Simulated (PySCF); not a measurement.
# C2H9B2P: NMR shifts at several levels of theory

How much do the NMR shifts of C2H9B2P (`BPB(C)C`) depend on the level of theory, and what does each level cost?

Programs: PySCF 2.14.0, with density-fitted response routines of our own. Each step states its level of theory. These are calculated values for one molecule in the gas phase, unless marked as measured. Atoms count from 0, in the outputs and in this text.

### Step 1. Starting geometry

14 atoms, charge 0, multiplicity 1; geometry from: PBE0-D3(BJ)/def2-SVP.

Bonds of the start (Å): B0–P1 1.82, P1–B2 1.87, B2–C3 1.57, B2–C4 1.57, B0–H5 1.21, B0–H6 1.20, P1–H7 1.41, C3–H8 1.10, C3–H9 1.10, C3–H10 1.11, C4–H11 1.10, C4–H12 1.10, C4–H13 1.10.

### Step 2. Shielding tensors: PBE0/6-31G*

Job settings and geometry (Å):

```
{"job": {"kind": "nmr", "xc": "PBE0", "basis": "6-31G*", "pop": true}, "charge": 0, "multiplicity": 1}
B      2.464238    -1.322553     0.236265
P      1.408333     0.138550     0.455902
B     -0.378916     0.326045    -0.072188
C     -1.122510    -0.933501    -0.636707
C     -1.079678     1.726206     0.084054
H      1.957184    -2.320375    -0.210980
H      3.626553    -1.273460     0.549121
H      2.033141     1.309272     0.936609
H     -1.551170    -0.691911    -1.625058
H     -0.522246    -1.848942    -0.726152
H     -1.989442    -1.146657     0.014894
H     -0.546076     2.497721    -0.497266
H     -1.045708     2.068585     1.132686
H     -2.131072     1.720431    -0.240353
```

With the program's defaults for keys left out, this is: GIAO PBE0/6-31G* NMR shielding, non-relativistic, gas phase.

On the command line:

```bash
$ OMP_NUM_THREADS=1 python probes_run.py task.json out
```

The driver reads the jobs from task.json and runs them one after another.

The log of the run:

```text
coarse grid: 11552 points
cycle   1  E = -472.3495399604  dE =  1.502e-01  |g| = 4.174e-01  |ddm| = 3.126e+00
cycle   2  E = -472.3473058093  dE =  2.234e-03  |g| = 4.328e-01  |ddm| = 8.380e-01
cycle   3  E = -472.3998539611  dE = -5.255e-02  |g| = 2.927e-02  |ddm| = 4.447e-01
cycle   4  E = -472.4000743624  dE = -2.204e-04  |g| = 1.635e-02  |ddm| = 6.453e-02
cycle   5  E = -472.4001677652  dE = -9.340e-05  |g| = 3.700e-03  |ddm| = 2.385e-02
cycle   6  E = -472.4001721771  dE = -4.412e-06  |g| = 9.664e-04  |ddm| = 5.925e-03
final grid: 105112 points
cycle   7  E = -472.3531016860  dE = -1.802e-05  |g| = 7.876e-03  |ddm| = 2.113e-02
cycle   8  E = -472.3530955702  dE =  6.116e-06  |g| = 9.145e-03  |ddm| = 1.708e-02
cycle   9  E = -472.3531206492  dE = -2.508e-05  |g| = 4.164e-04  |ddm| = 9.480e-03
cycle  10  E = -472.3531207042  dE = -5.497e-08  |g| = 1.715e-04  |ddm| = 7.861e-04
cycle  11  E = -472.3531207139  dE = -9.779e-09  |g| = 4.388e-05  |ddm| = 2.430e-04
cycle  12  E = -472.3531207146  dE = -6.710e-10  |g| = 1.150e-05  |ddm| = 7.549e-05
converged SCF energy = -472.3531207146

GIAO shielding tensors (ppm)
atom      isotropic    diamagn.    paramagn.     s11        s22        s33       span
  0 B       56.892     198.830    -141.938    -15.200     34.588    151.289    166.489
  1 P      369.323     973.885    -604.562    192.528    424.967    490.473    297.945
  2 B       41.412     192.514    -151.102     -8.809      4.184    128.861    137.669
  3 C      181.355     251.280     -69.925    161.943    188.831    193.290     31.347
  4 C      182.725     250.805     -68.079    166.578    188.396    193.202     26.624
  5 H       24.514      30.962      -6.448     18.610     26.469     28.462      9.852
  6 H       24.592      28.474      -3.882     19.211     26.888     27.678      8.467
  7 H       26.758      30.948      -4.190     22.779     26.166     31.329      8.549
  8 H       30.964      30.090       0.874     27.271     29.489     36.132      8.861
  9 H       30.163      31.718      -1.555     25.428     30.205     34.857      9.430
 10 H       31.006      30.101       0.905     27.416     29.351     36.250      8.834
 11 H       30.860      29.763       1.097     26.809     29.921     35.848      9.039
 12 H       30.838      29.822       1.017     26.779     29.919     35.817      9.038
 13 H       30.860      30.032       0.829     27.050     30.104     35.426      8.376
```

Wall time 7.3 s (1 thread of Arm Neoverse V1, shared host); peak memory 0.54 GiB.

The references, computed at this level on geometries of the same kind, shield at (ppm): 1H TMS 31.96, 13C TMS 194.1, 31P H3PO4 376.2, 11B BF3·OEt2 112.3. Their shielding less the atom's gives the shift. The references are single molecules in the gas phase, so shifts against H2O, NH3, PH3, H3PO4 or CFCl3 are not on the usual liquid scales and can be off by tens of ppm. Atoms listed in one row are averaged.

```
                     atoms                              environment  σ (ppm)  δ (ppm)
                    C3, C4                methyl carbon bonded to B    182.0     12.1
                    H5, H6          hydrogen on a boron bonded to P    24.55     7.41
                        H7   hydrogen on a phosphorus bonded to 2 B    26.76     5.21
H8, H9, H10, H11, H12, H13  hydrogen on a methyl carbon bonded to B    30.78     1.18
                        B2                   boron bonded to 2 C, P     41.4     70.8
                        B0                   boron bonded to P, 2 H     56.9     55.4
                        P1              phosphorus bonded to 2 B, H    369.3      6.9
```

Charges from the same density, by scheme (e):

```
 atoms  Mulliken    IAO  Hirshfeld  ESP fit
    B0     -0.06  -0.27       0.03     0.14
    P1     -0.13   0.27       0.00    -0.48
    B2      0.40   0.11       0.13     0.66
C3, C4     -0.72  -0.55      -0.17    -0.74
```

Mayer bond orders: B0–P1 1.39, P1–B2 1.12, B2–C3 1.03, B2–C4 0.98.

### Step 3. Shielding tensors: PBE0/6-311+G(2d,p)

The job, as its differences from that of step 2:

```diff
@@ -1,2 +1,2 @@
-{"job": {"kind": "nmr", "xc": "PBE0", "basis": "6-31G*", "pop": true}, "charge": 0, "multiplicity": 1}
+{"job": {"kind": "nmr", "xc": "PBE0", "basis": "6-311+G(2d,p)", "pop": true}, "charge": 0, "multiplicity": 1}
 B      2.464238    -1.322553     0.236265
```

Level: GIAO PBE0/6-311+G(2d,p) NMR shielding, non-relativistic, gas phase.

The log of the run:

```text
coarse grid: 11552 points
cycle   1  E = -472.3789531612  dE =  1.385e-01  |g| = 4.340e-01  |ddm| = 2.916e+00
cycle   2  E = -472.3711412854  dE =  7.812e-03  |g| = 4.622e-01  |ddm| = 6.851e-01
cycle   3  E = -472.4291465935  dE = -5.801e-02  |g| = 3.729e-02  |ddm| = 3.820e-01
cycle   4  E = -472.4294371194  dE = -2.905e-04  |g| = 2.406e-02  |ddm| = 6.129e-02
cycle   5  E = -472.4296193715  dE = -1.823e-04  |g| = 4.180e-03  |ddm| = 2.583e-02
cycle   6  E = -472.4296230827  dE = -3.711e-06  |g| = 2.550e-03  |ddm| = 6.492e-03
final grid: 105112 points
cycle   7  E = -472.4224109007  dE = -4.087e-05  |g| = 9.445e-03  |ddm| = 5.677e-02
cycle   8  E = -472.4223959465  dE =  1.495e-05  |g| = 1.161e-02  |ddm| = 1.751e-02
cycle   9  E = -472.4224346863  dE = -3.874e-05  |g| = 9.802e-04  |ddm| = 1.049e-02
cycle  10  E = -472.4224350027  dE = -3.163e-07  |g| = 2.903e-04  |ddm| = 1.179e-03
cycle  11  E = -472.4224350290  dE = -2.635e-08  |g| = 6.395e-05  |ddm| = 3.165e-04
cycle  12  E = -472.4224350303  dE = -1.335e-09  |g| = 1.757e-05  |ddm| = 8.397e-05
cycle  13  E = -472.4224350304  dE = -8.788e-11  |g| = 4.288e-06  |ddm| = 1.896e-05
converged SCF energy = -472.4224350304

GIAO shielding tensors (ppm)
atom      isotropic    diamagn.    paramagn.     s11        s22        s33       span
  0 B       45.010     199.135    -154.126    -32.938     21.055    146.911    179.849
  1 P      305.312     971.424    -666.112    103.190    372.636    440.110    336.920
  2 B       26.382     191.802    -165.419    -28.864    -11.637    119.648    148.512
  3 C      174.023     249.684     -75.661    151.782    182.714    187.572     35.790
  4 C      174.813     249.416     -74.603    155.953    180.758    187.727     31.773
  5 H       24.121      31.505      -7.383     17.884     26.165     28.316     10.432
  6 H       24.310      29.477      -5.167     18.586     26.672     27.672      9.086
  7 H       25.866      28.721      -2.854     22.285     25.576     29.739      7.454
  8 H       30.569      30.670      -0.102     26.878     28.991     35.838      8.960
  9 H       29.653      32.840      -3.186     25.148     29.604     34.208      9.060
 10 H       30.623      30.710      -0.087     27.010     28.882     35.975      8.965
 11 H       30.445      30.467      -0.022     26.399     29.473     35.463      9.064
 12 H       30.431      30.457      -0.026     26.394     29.475     35.424      9.029
 13 H       30.427      30.394       0.033     26.644     29.617     35.020      8.375
```

Wall time 20 s (1 thread of Arm Neoverse V1, shared host); peak memory 1 GiB.

This run: δ C3 12.0, B2 76.0, B0 57.4, P1 -8.3, H5 7.29, H7 5.64 ppm (means over like atoms).

### Step 4. Nuclear shieldings: PBE0/def2-SVP

The job, as its differences from that of step 3:

```diff
@@ -1,2 +1,2 @@
-{"job": {"kind": "nmr", "xc": "PBE0", "basis": "6-311+G(2d,p)", "pop": true}, "charge": 0, "multiplicity": 1}
+{"job": {"kind": "nmr", "xc": "PBE0", "basis": "def2-SVP", "pop": true}, "charge": 0, "multiplicity": 1}
 B      2.464238    -1.322553     0.236265
```

Method: GIAO PBE0/def2-SVP NMR shielding, non-relativistic, gas phase.

The log of the run:

```text
coarse grid: 11552 points
cycle   1  E = -472.0785930593  dE =  1.152e-01  |g| = 3.819e-01  |ddm| = 3.525e+00
cycle   2  E = -472.0753996531  dE =  3.193e-03  |g| = 4.060e-01  |ddm| = 8.383e-01
cycle   3  E = -472.1221065760  dE = -4.671e-02  |g| = 2.752e-02  |ddm| = 4.265e-01
cycle   4  E = -472.1222786053  dE = -1.720e-04  |g| = 1.737e-02  |ddm| = 6.255e-02
cycle   5  E = -472.1223817052  dE = -1.031e-04  |g| = 3.563e-03  |ddm| = 2.439e-02
cycle   6  E = -472.1223856895  dE = -3.984e-06  |g| = 1.055e-03  |ddm| = 5.374e-03
final grid: 105112 points
cycle   7  E = -472.1790190247  dE = -2.146e-05  |g| = 7.277e-03  |ddm| = 2.708e-02
cycle   8  E = -472.1790134181  dE =  5.607e-06  |g| = 8.454e-03  |ddm| = 1.607e-02
cycle   9  E = -472.1790347755  dE = -2.136e-05  |g| = 4.238e-04  |ddm| = 9.016e-03
cycle  10  E = -472.1790348365  dE = -6.100e-08  |g| = 1.651e-04  |ddm| = 7.263e-04
cycle  11  E = -472.1790348455  dE = -9.020e-09  |g| = 4.333e-05  |ddm| = 2.282e-04
cycle  12  E = -472.1790348462  dE = -6.775e-10  |g| = 1.286e-05  |ddm| = 7.578e-05
converged SCF energy = -472.1790348462

GIAO shielding tensors (ppm)
atom      isotropic    diamagn.    paramagn.     s11        s22        s33       span
  0 B       53.798     198.460    -144.662    -21.736     31.110    152.021    173.757
  1 P      392.841     970.490    -577.650    215.805    459.325    503.391    287.586
  2 B       36.344     198.309    -161.965    -15.784     -2.126    126.941    142.724
  3 C      181.790     244.814     -63.024    161.291    188.772    195.307     34.016
  4 C      182.770     244.468     -61.698    165.351    190.063    192.897     27.547
  5 H       23.903      30.883      -6.979     17.582     25.959     28.169     10.588
  6 H       24.056      28.875      -4.820     18.293     26.543     27.330      9.037
  7 H       26.035      31.346      -5.310     22.260     25.465     30.381      8.121
  8 H       30.363      29.381       0.981     26.642     28.548     35.899      9.258
  9 H       29.508      31.582      -2.074     24.819     29.358     34.348      9.528
 10 H       30.422      29.408       1.015     26.772     28.454     36.040      9.268
 11 H       30.275      29.159       1.116     26.177     29.120     35.528      9.351
 12 H       30.255      29.261       0.994     26.164     29.114     35.486      9.322
 13 H       30.270      29.459       0.812     26.349     29.212     35.251      8.901
```

Wall time 9 s (1 thread of Arm Neoverse V1, shared host); peak memory 0.63 GiB.

This run: δ C3 11.4, B2 74.3, B0 56.9, P1 -7.0, H5 7.36, H7 5.31 ppm (means over like atoms).

### Step 5. Nuclear shieldings: PBE0/def2-TZVP

The job, as its differences from that of step 4:

```diff
@@ -1,2 +1,2 @@
-{"job": {"kind": "nmr", "xc": "PBE0", "basis": "def2-SVP", "pop": true}, "charge": 0, "multiplicity": 1}
+{"job": {"kind": "nmr", "xc": "PBE0", "basis": "def2-TZVP", "pop": true}, "charge": 0, "multiplicity": 1}
 B      2.464238    -1.322553     0.236265
```

Level: GIAO PBE0/def2-TZVP NMR shielding, non-relativistic, gas phase.

The log of the run:

```text
coarse grid: 11552 points
cycle   1  E = -472.3899418568  dE =  1.420e-01  |g| = 4.325e-01  |ddm| = 2.531e+00
cycle   2  E = -472.3819461766  dE =  7.996e-03  |g| = 4.669e-01  |ddm| = 7.155e-01
cycle   3  E = -472.4412007929  dE = -5.925e-02  |g| = 3.570e-02  |ddm| = 4.023e-01
cycle   4  E = -472.4414657186  dE = -2.649e-04  |g| = 2.389e-02  |ddm| = 5.345e-02
cycle   5  E = -472.4416440088  dE = -1.783e-04  |g| = 4.304e-03  |ddm| = 2.198e-02
cycle   6  E = -472.4416484407  dE = -4.432e-06  |g| = 2.340e-03  |ddm| = 5.309e-03
final grid: 105112 points
cycle   7  E = -472.4322241745  dE = -4.506e-05  |g| = 9.364e-03  |ddm| = 4.977e-02
cycle   8  E = -472.4322106346  dE =  1.354e-05  |g| = 1.124e-02  |ddm| = 1.534e-02
cycle   9  E = -472.4322466405  dE = -3.601e-05  |g| = 1.013e-03  |ddm| = 8.989e-03
cycle  10  E = -472.4322469770  dE = -3.365e-07  |g| = 3.315e-04  |ddm| = 1.057e-03
cycle  11  E = -472.4322470113  dE = -3.428e-08  |g| = 6.641e-05  |ddm| = 3.096e-04
cycle  12  E = -472.4322470127  dE = -1.413e-09  |g| = 1.981e-05  |ddm| = 7.249e-05
cycle  13  E = -472.4322470128  dE = -1.100e-10  |g| = 4.595e-06  |ddm| = 1.601e-05
converged SCF energy = -472.4322470128

GIAO shielding tensors (ppm)
atom      isotropic    diamagn.    paramagn.     s11        s22        s33       span
  0 B       43.548     196.143    -152.594    -36.384     19.869    147.160    183.544
  1 P      290.486     967.602    -677.116     87.247    356.047    428.165    340.917
  2 B       24.944     192.196    -167.252    -31.055    -14.406    120.294    151.349
  3 C      174.275     246.669     -72.394    152.070    182.710    188.045     35.975
  4 C      175.122     246.719     -71.597    156.385    181.150    187.832     31.448
  5 H       24.057      30.402      -6.346     17.649     26.173     28.348     10.699
  6 H       24.224      28.733      -4.509     18.348     26.649     27.674      9.326
  7 H       25.848      30.830      -4.982     22.337     25.508     29.698      7.361
  8 H       30.551      29.760       0.791     26.913     28.937     35.803      8.890
  9 H       29.561      31.487      -1.926     25.067     29.483     34.133      9.066
 10 H       30.612      29.709       0.903     27.041     28.855     35.941      8.900
 11 H       30.408      29.392       1.016     26.400     29.417     35.407      9.008
 12 H       30.390      29.450       0.940     26.397     29.412     35.359      8.962
 13 H       30.380      29.794       0.587     26.623     29.536     34.982      8.358
```

It took 23 s on 1 thread of Arm Neoverse V1, shared host; peak memory 0.97 GiB.

In short: δ C3 12.0, B2 77.7, B0 59.1, P1 -9.5, H5 7.34, H7 5.63 ppm (means over like atoms).

### Step 6. Nuclear shieldings: PBE0/cc-pVDZ

The job, as its differences from that of step 5:

```diff
@@ -1,2 +1,2 @@
-{"job": {"kind": "nmr", "xc": "PBE0", "basis": "def2-TZVP", "pop": true}, "charge": 0, "multiplicity": 1}
+{"job": {"kind": "nmr", "xc": "PBE0", "basis": "cc-pVDZ", "pop": true}, "charge": 0, "multiplicity": 1}
 B      2.464238    -1.322553     0.236265
```

With the program's defaults for keys left out, this is: GIAO PBE0/cc-pVDZ NMR shielding, non-relativistic, gas phase.

The log of the run:

```text
coarse grid: 11552 points
cycle   1  E = -472.3234820993  dE =  1.839e-01  |g| = 3.940e-01  |ddm| = 6.658e+00
cycle   2  E = -472.3196669682  dE =  3.815e-03  |g| = 4.180e-01  |ddm| = 1.649e+00
cycle   3  E = -472.3691507937  dE = -4.948e-02  |g| = 2.970e-02  |ddm| = 7.844e-01
cycle   4  E = -472.3693653456  dE = -2.146e-04  |g| = 1.777e-02  |ddm| = 1.084e-01
cycle   5  E = -472.3694741333  dE = -1.088e-04  |g| = 4.056e-03  |ddm| = 4.258e-02
cycle   6  E = -472.3694795309  dE = -5.398e-06  |g| = 1.072e-03  |ddm| = 1.016e-02
final grid: 105112 points
cycle   7  E = -472.3823781606  dE = -1.616e-05  |g| = 7.870e-03  |ddm| = 5.837e-02
cycle   8  E = -472.3823715179  dE =  6.643e-06  |g| = 9.162e-03  |ddm| = 3.268e-02
cycle   9  E = -472.3823968207  dE = -2.530e-05  |g| = 4.771e-04  |ddm| = 1.803e-02
cycle  10  E = -472.3823968996  dE = -7.891e-08  |g| = 1.697e-04  |ddm| = 1.209e-03
cycle  11  E = -472.3823969091  dE = -9.485e-09  |g| = 4.563e-05  |ddm| = 4.111e-04
cycle  12  E = -472.3823969098  dE = -7.344e-10  |g| = 1.423e-05  |ddm| = 1.246e-04
converged SCF energy = -472.3823969098

GIAO shielding tensors (ppm)
atom      isotropic    diamagn.    paramagn.     s11        s22        s33       span
  0 B       55.906     200.298    -144.392    -19.169     34.214    152.673    171.841
  1 P      388.599     972.302    -583.703    202.496    460.484    502.819    300.323
  2 B       38.860     199.791    -160.931    -12.473      1.718    127.336    139.809
  3 C      183.727     245.310     -61.583    163.793    191.501    195.887     32.094
  4 C      184.810     244.935     -60.125    167.900    190.795    195.737     27.836
  5 H       23.796      31.312      -7.517     17.593     25.820     27.974     10.381
  6 H       23.982      28.868      -4.885     18.313     26.391     27.242      8.929
  7 H       25.882      30.775      -4.892     22.267     25.403     29.977      7.709
  8 H       30.311      29.340       0.970     26.637     28.676     35.619      8.982
  9 H       29.457      31.670      -2.213     24.906     29.326     34.139      9.233
 10 H       30.370      29.380       0.990     26.762     28.589     35.758      8.996
 11 H       30.220      29.200       1.020     26.224     29.175     35.260      9.036
 12 H       30.202      29.303       0.899     26.212     29.169     35.224      9.012
 13 H       30.237      29.374       0.864     26.446     29.310     34.955      8.509
```

It took 9.7 s on 1 thread of Arm Neoverse V1, shared host; peak memory 0.66 GiB.

In short: δ C3 12.5, B2 75.0, B0 57.9, P1 0.8, H5 7.40, H7 5.41 ppm (means over like atoms).

### Step 7. NMR shieldings: PBE0/cc-pVTZ

The job, as its differences from that of step 6:

```diff
@@ -1,2 +1,2 @@
-{"job": {"kind": "nmr", "xc": "PBE0", "basis": "cc-pVDZ", "pop": true}, "charge": 0, "multiplicity": 1}
+{"job": {"kind": "nmr", "xc": "PBE0", "basis": "cc-pVTZ", "pop": true}, "charge": 0, "multiplicity": 1}
 B      2.464238    -1.322553     0.236265
```

Method: GIAO PBE0/cc-pVTZ NMR shielding, non-relativistic, gas phase.

The log of the run:

```text
coarse grid: 11552 points
cycle   1  E = -472.3810421445  dE =  1.434e-01  |g| = 4.292e-01  |ddm| = 7.236e+00
cycle   2  E = -472.3732267651  dE =  7.815e-03  |g| = 4.663e-01  |ddm| = 1.635e+00
cycle   3  E = -472.4323175843  dE = -5.909e-02  |g| = 3.424e-02  |ddm| = 8.537e-01
cycle   4  E = -472.4325566463  dE = -2.391e-04  |g| = 2.334e-02  |ddm| = 1.023e-01
cycle   5  E = -472.4327296227  dE = -1.730e-04  |g| = 4.268e-03  |ddm| = 4.399e-02
cycle   6  E = -472.4327345622  dE = -4.940e-06  |g| = 2.000e-03  |ddm| = 1.025e-02
final grid: 105112 points
cycle   7  E = -472.4350421755  dE = -6.019e-05  |g| = 9.156e-03  |ddm| = 9.835e-02
cycle   8  E = -472.4350300331  dE =  1.214e-05  |g| = 1.094e-02  |ddm| = 3.422e-02
cycle   9  E = -472.4350646397  dE = -3.461e-05  |g| = 8.880e-04  |ddm| = 1.904e-02
cycle  10  E = -472.4350648990  dE = -2.593e-07  |g| = 3.218e-04  |ddm| = 1.976e-03
cycle  11  E = -472.4350649318  dE = -3.283e-08  |g| = 6.875e-05  |ddm| = 6.430e-04
cycle  12  E = -472.4350649334  dE = -1.582e-09  |g| = 1.869e-05  |ddm| = 1.419e-04
cycle  13  E = -472.4350649335  dE = -9.811e-11  |g| = 4.693e-06  |ddm| = 3.464e-05
converged SCF energy = -472.4350649335

GIAO shielding tensors (ppm)
atom      isotropic    diamagn.    paramagn.     s11        s22        s33       span
  0 B       44.285     197.712    -153.427    -34.872     20.336    147.393    182.265
  1 P      330.969     977.453    -646.484    133.039    399.223    460.646    327.607
  2 B       26.178     192.198    -166.019    -29.560    -12.833    120.928    150.489
  3 C      174.484     245.495     -71.010    152.712    182.982    187.759     35.047
  4 C      175.199     245.376     -70.177    156.754    180.898    187.946     31.193
  5 H       23.960      30.323      -6.363     17.530     26.005     28.344     10.814
  6 H       24.146      28.863      -4.717     18.264     26.490     27.684      9.420
  7 H       25.720      30.487      -4.767     22.202     25.396     29.562      7.359
  8 H       30.343      29.864       0.479     26.600     28.694     35.734      9.134
  9 H       29.323      31.107      -1.783     24.698     29.229     34.043      9.345
 10 H       30.404      29.825       0.580     26.730     28.610     35.873      9.142
 11 H       30.199      29.381       0.819     26.094     29.178     35.326      9.232
 12 H       30.180      29.428       0.752     26.090     29.170     35.279      9.190
 13 H       30.179      29.899       0.281     26.317     29.299     34.921      8.604
```

It took 35 s on 1 thread of Arm Neoverse V1, shared host; peak memory 1.1 GiB.

Key values: δ C3 12.5, B2 76.6, B0 58.5, P1 -11.2, H5 7.24, H7 5.57 ppm (means over like atoms).

(Continued in part 2 of 2.)
